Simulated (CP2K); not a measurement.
# AM1 run of CH7NSSi2 (SMILES C=N[SiH2]S[SiH3]), part 2 of 2

CP2K 2026.2.

### 3 The distorted shape at the same level

Input file molecule.xyz:

```xyz
12

C     -0.642849     2.215392     2.558029
N     -0.916989     1.026842     2.293699
Si    -2.181879    -0.060618     2.699699
S     -3.250769    -0.357388     0.855439
Si    -0.148420    -1.074150    -2.015110
H     -1.217019     2.854442     3.232899
H      0.231311     2.671132     2.098919
H     -3.237229     0.317662     3.628489
H     -1.459009    -1.268968     3.065989
H      0.590640     0.160130    -2.240060
H     -0.897920    -1.490080    -3.189520
H      0.720690    -2.127340    -1.506250
```

Input file molecule.inp:

```
&GLOBAL
  PROJECT molecule
  RUN_TYPE ENERGY_FORCE
  PRINT_LEVEL MEDIUM
&END

&FORCE_EVAL
  METHOD Quickstep
  &DFT
    CHARGE 0
    MULTIPLICITY 1
    &QS
      METHOD AM1
      EPS_DEFAULT 1.0E-10
      &SE
        &COULOMB
          CUTOFF [angstrom] 50
          RC_RANGE [angstrom] 0
        &END
        &EXCHANGE
          CUTOFF [angstrom] 50
          RC_RANGE [angstrom] 0
        &END
      &END
    &END
    &POISSON
      PERIODIC NONE
      POISSON_SOLVER ANALYTIC
    &END
    &SCF
      SCF_GUESS ATOMIC
      EPS_SCF 1.0E-07
      MAX_SCF 50
      &OT ON
        MINIMIZER DIIS
        PRECONDITIONER FULL_ALL
      &END
      &OUTER_SCF
        EPS_SCF 1.0E-07
        MAX_SCF 10
      &END
    &END
    &PRINT
      &MOMENTS
        PERIODIC F
        REFERENCE COM
        MAX_MOMENT 1
      &END
      &MO_CUBES
        NLUMO 3
        NHOMO -1
        WRITE_CUBE F
      &END
      &HIRSHFELD OFF
      &END
    &END
  &END
  &SUBSYS
    &CELL
      ABC [angstrom] 12 13 14.8
      PERIODIC NONE
    &END
    &TOPOLOGY
      COORD_FILE_NAME molecule.xyz
      COORD_FILE_FORMAT XYZ
      &CENTER_COORDINATES
      &END
    &END
  &END
  &PRINT
    &FORCES ON
    &END
  &END
&END
```

Run with:

```console
$ OMP_NUM_THREADS=1 cp2k.psmp molecule.inp > molecule.out
```

Output:

```text
CP2K| version string:                                       CP2K version 2026.2
 CP2K| Input file name                                              molecule.inp

 GLOBAL| Basis set file name                                           BASIS_SET
 GLOBAL| Potential file name                                           POTENTIAL
 GLOBAL| Coordinate file name                                       molecule.xyz
 GLOBAL| Method name                                                        CP2K
 GLOBAL| Project name                                                   molecule
 GLOBAL| Run type                                                   ENERGY_FORCE
 GLOBAL| FFT library                                                       FFTW3
 GLOBAL| Diagonalization library                                       ScaLAPACK
 GLOBAL| Global print level                                               MEDIUM
 GLOBAL| Total number of message passing processes                             1
 GLOBAL| Number of threads for this process                                    1
 GLOBAL| CPU model name                                                  UNKNOWN

 CELL| Volume [angstrom^3]:                                          2308.800000
 CELL| Vector a [angstrom]:      12.000     0.000     0.000   |a| =    12.000000
 CELL| Vector b [angstrom]:       0.000    13.000     0.000   |b| =    13.000000
 CELL| Vector c [angstrom]:       0.000     0.000    14.800   |c| =    14.800000
 CELL| Angle (b,c), alpha [degree]:                                    90.000000
 CELL| Angle (a,c), beta  [degree]:                                    90.000000
 CELL| Angle (a,b), gamma [degree]:                                    90.000000
 CELL| Numerically orthorhombic:                                             YES
 CELL| Periodicity                                                          NONE

 GENERATE|  Preliminary Number of Bonds generated:                             0
 GENERATE|  Achieved consistency in connectivity generation.

                                   2008 - 2015

 SEMIEMPIRICAL|                             Coulomb Integral cutoff/taper values
 SEMIEMPIRICAL| Cutoff [a.u.]                                             94.486
 SEMIEMPIRICAL| Taper  [a.u.]                                             94.486
 SEMIEMPIRICAL| Range  [a.u.]                                              0.000

 SEMIEMPIRICAL|                            Exchange Integral cutoff/taper values
 SEMIEMPIRICAL| Cutoff [a.u.]                                             94.486
 SEMIEMPIRICAL| Taper  [a.u.]                                             94.486
 SEMIEMPIRICAL| Range  [a.u.]                                              0.000

 ATOMIC KIND INFORMATION

  1. Atomic kind: C                                     Number of atoms:       1

     Orbital Basis Set                                             Carbon_STO-6G

       Number of orbital shell sets:                                           2
       Number of orbital shells:                                               2
       Number of primitive Cartesian functions:                               12
       Number of Cartesian basis functions:                                    4
       Number of spherical basis functions:                                    4
       Norm type:                                                              2

     AE Potential information for                                         Carbon
       Gaussian exponent of the core charge distribution:               3.373250
       Electronic configuration (s p d ...):                       2   2   0   0

  2. Atomic kind: N                                     Number of atoms:       1

     Orbital Basis Set                                           Nitrogen_STO-6G

       Number of orbital shell sets:                                           2
       Number of orbital shells:                                               2
       Number of primitive Cartesian functions:                               12
       Number of Cartesian basis functions:                                    4
       Number of spherical basis functions:                                    4
       Norm type:                                                              2

     AE Potential information for                                       Nitrogen
       Gaussian exponent of the core charge distribution:               3.555556
       Electronic configuration (s p d ...):                       2   3   0   0

  3. Atomic kind: Si                                    Number of atoms:       2

     Orbital Basis Set                                            Silicon_STO-6G

       Number of orbital shell sets:                                           2
       Number of orbital shells:                                               2
       Number of primitive Cartesian functions:                               12
       Number of Cartesian basis functions:                                    4
       Number of spherical basis functions:                                    4
       Norm type:                                                              2

     AE Potential information for                                        Silicon
       Gaussian exponent of the core charge distribution:               1.623245
       Electronic configuration (s p d ...):                       2   2   0   0

  4. Atomic kind: S                                     Number of atoms:       1

     Orbital Basis Set                                             Sulfur_STO-6G

[... 102 lines left out ...]
  eps_taylor     :   0.10000E-15                  max_taylor     :             4
  ----------------------------------- OT ---------------------------------------

  Step     Update method      Time    Convergence         Total energy    Change
  ------------------------------------------------------------------------------
     1 OT DIIS     0.15E+00    0.0     0.29098050       -23.9613647792 -2.40E+01
     2 OT DIIS     0.15E+00    0.0     0.48867691       -25.1932811958 -1.23E+00
     3 OT DIIS     0.15E+00    0.0     0.22282053       -27.4064362923 -2.21E+00
[... 46 lines of this table left out ...]
    50 OT DIIS     0.15E+00    0.0     0.00049652       -28.9734356531 -4.22E-05

  Leaving inner SCF loop after reaching    50 steps.

  Core-core repulsion energy [eV]:                           1728.15649286091093
  Core Hamiltonian energy [eV]:                             -1220.89954751935807
  Two-electron integral energy [eV]:                        -2591.32844908257584
  Electronic energy [eV]:                                   -2516.56377206064599

  Total energy [eV]:                                         -788.40727919973517

  Atomic reference energy [eV]:                               793.14017830324144
  Heat of formation [kcal/mol]:                               109.14325480735666

  outer SCF iter =    1 RMS gradient =   0.50E-03 energy =        -28.9734356531

  ----------------------------------- OT ---------------------------------------
  Minimizer      : DIIS                : direct inversion
                                         in the iterative subspace
                                         using   7 DIIS vectors
                                         safer DIIS on
  Preconditioner : FULL_ALL            : diagonalization, state selective
  Precond_solver : DEFAULT
  stepsize       :    0.15000000                  energy_gap     :    0.08000000
  eps_taylor     :   0.10000E-15                  max_taylor     :             4
  ----------------------------------- OT ---------------------------------------

  Step     Update method      Time    Convergence         Total energy    Change
  ------------------------------------------------------------------------------
     1 OT DIIS     0.15E+00    0.0     0.00345580       -28.9734810796 -4.54E-05
     2 OT DIIS     0.15E+00    0.0     0.00214520       -28.9740653743 -5.84E-04
     3 OT DIIS     0.15E+00    0.0     0.00068111       -28.9744543706 -3.89E-04
[... 13 lines of this table left out ...]
    17 OT DIIS     0.15E+00    0.0     0.00000003       -28.9745376717 -4.18E-12

  *** SCF run converged in    17 steps ***

  Core-core repulsion energy [eV]:                           1728.15649286091093
  Core Hamiltonian energy [eV]:                             -1221.22018530372088
  Two-electron integral energy [eV]:                        -2590.74714841468540
  Electronic energy [eV]:                                   -2516.59375951106358

  Total energy [eV]:                                         -788.43726665015276

  Atomic reference energy [eV]:                               793.14017830324144
  Heat of formation [kcal/mol]:                               108.45172771785528

  outer SCF iter =    2 RMS gradient =   0.30E-07 energy =        -28.9745376717
  outer SCF loop converged in   2 iterations or   67 steps

 POPULATION ANALYSIS

  # Atom   Element   Kind        Atomic population                    Net charge
       1      C         1                 3.994492                      0.005508
       2      N         2                 5.539011                     -0.539011
       3      Si        3                 2.994550                      1.005450
[... 8 lines of this table left out ...]
      12      H         5                 1.148796                     -0.148796
 # Total charge                          30.000000                     -0.000000

 SE_DIPOLE| Dipole type                                             non-periodic
 SE_DIPOLE| Moment [a.u.]          -2.45384364       0.06733325       1.46732200
 SE_DIPOLE| Moment [Debye]         -6.23704781       0.17114402       3.72956015
 SE_DIPOLE| Derivative [a.u.]       0.00000000       0.00000000       0.00000000

 *** WARNING in qs_scf_post_se.F:140 :: Printing of MO cube files not ***
 *** implemented for Semi-Empirical method.                           ***

 ENERGY| Total FORCE_EVAL ( QS ) energy [hartree]            -28.974537671673438

 FORCES| Atomic forces [hartree/bohr]
 FORCES|   Atom     x               y               z               |f|
 FORCES|      1 -1.35065621E-03 -2.98597099E-03  6.62299393E-04   3.34349151E-03
 FORCES|      2 -6.22967634E-03 -1.05997750E-02  2.32033566E-03   1.25119165E-02
 FORCES|      3  1.25608611E-02  2.72738946E-03 -1.67388234E-03   1.29620896E-02
[... 9 lines of this table left out ...]
 FORCES| Sum     8.32667268E-17  2.68014777E-16 -1.06858966E-15
 FORCES| Total atomic force                                       1.10482991E-15

 MEMORY| Estimated peak process memory [MiB]                                 139

 -------------------------------------------------------------------------------
 ----                             MULTIGRID INFO                            ----
 -------------------------------------------------------------------------------
 total grid count     :          2970              cutoff [a.u.]            1.00

 -------------------------------------------------------------------------------
 -                                                                             -
 -                                T I M I N G                                  -
 -                                                                             -
 -------------------------------------------------------------------------------
 SUBROUTINE                       CALLS  ASD         SELF TIME        TOTAL TIME
                                MAXIMUM       AVERAGE  MAXIMUM  AVERAGE  MAXIMUM
 CP2K                                 1  1.0    0.002    0.002    0.437    0.437
 qs_forces                            1  2.0    0.000    0.000    0.430    0.430
 qs_energies                          1  3.0    0.000    0.000    0.428    0.428
 scf_env_do_scf                       1  4.0    0.000    0.000    0.426    0.426
 scf_env_do_scf_inner_loop           67  5.0    0.003    0.003    0.418    0.418
 qs_scf_new_mos                      67  6.0    0.000    0.000    0.377    0.377
 qs_scf_loop_do_ot                   67  7.0    0.000    0.000    0.377    0.377
 ot_scf_mini                         67  8.0    0.000    0.000    0.360    0.360
 dbcsr_multiply_generic            1512 11.3    0.020    0.020    0.323    0.323
 ot_mini                             67  9.0    0.000    0.000    0.250    0.250
 qs_ot_get_derivative                67 10.0    0.000    0.000    0.195    0.195
 make_m2s                          3024 12.3    0.010    0.010    0.139    0.139
 qs_ot_get_derivative_diag           49 11.0    0.000    0.000    0.107    0.107
 multiply_cannon                   1512 12.3    0.050    0.050    0.086    0.086
 qs_ot_get_p                         69  8.9    0.000    0.000    0.081    0.081
 -------------------------------------------------------------------------------

 -------------------------------------------------------------------------------
```

It took 0.62 s on 1 thread of Arm Neoverse V2, shared host.

### 4 Outcome

What follows sums up all 2 parts.

Level: AM1.

| quantity | value |
| --- | --- |
| first shape: total energy | -29.13086 Eh |
| first shape: dipole moment | 3.07 D |
| first shape: heat of formation at this unrelaxed shape | 10.4 kcal/mol |
| first shape: largest force on an atom | 2.273 eV/Å |
| distorted shape: total energy | -28.97454 Eh |
| distorted shape: dipole moment | 7.27 D |
| distorted shape: heat of formation at this unrelaxed shape | 108.5 kcal/mol |
| distorted shape: largest force on an atom | 1.775 eV/Å |
| energy change with the S4–Si5 bond stretched from 2.143 to 4.287 Å | 4.254 eV |

What this shows: One bond (distorted shape) is far stretched, which a spin-restricted single reference describes badly. With the S4–Si5 bond stretched from 2.143 to 4.287 Å the energy rises by 4.25 eV (98 kcal/mol). The first shape isn't relaxed at this level, so the change isn't measured from a minimum. A restricted reference can't describe the breaking bond well at this length. The largest force (first shape) is 2.27 eV/Å: the shape isn't a stationary point for this species at this level.
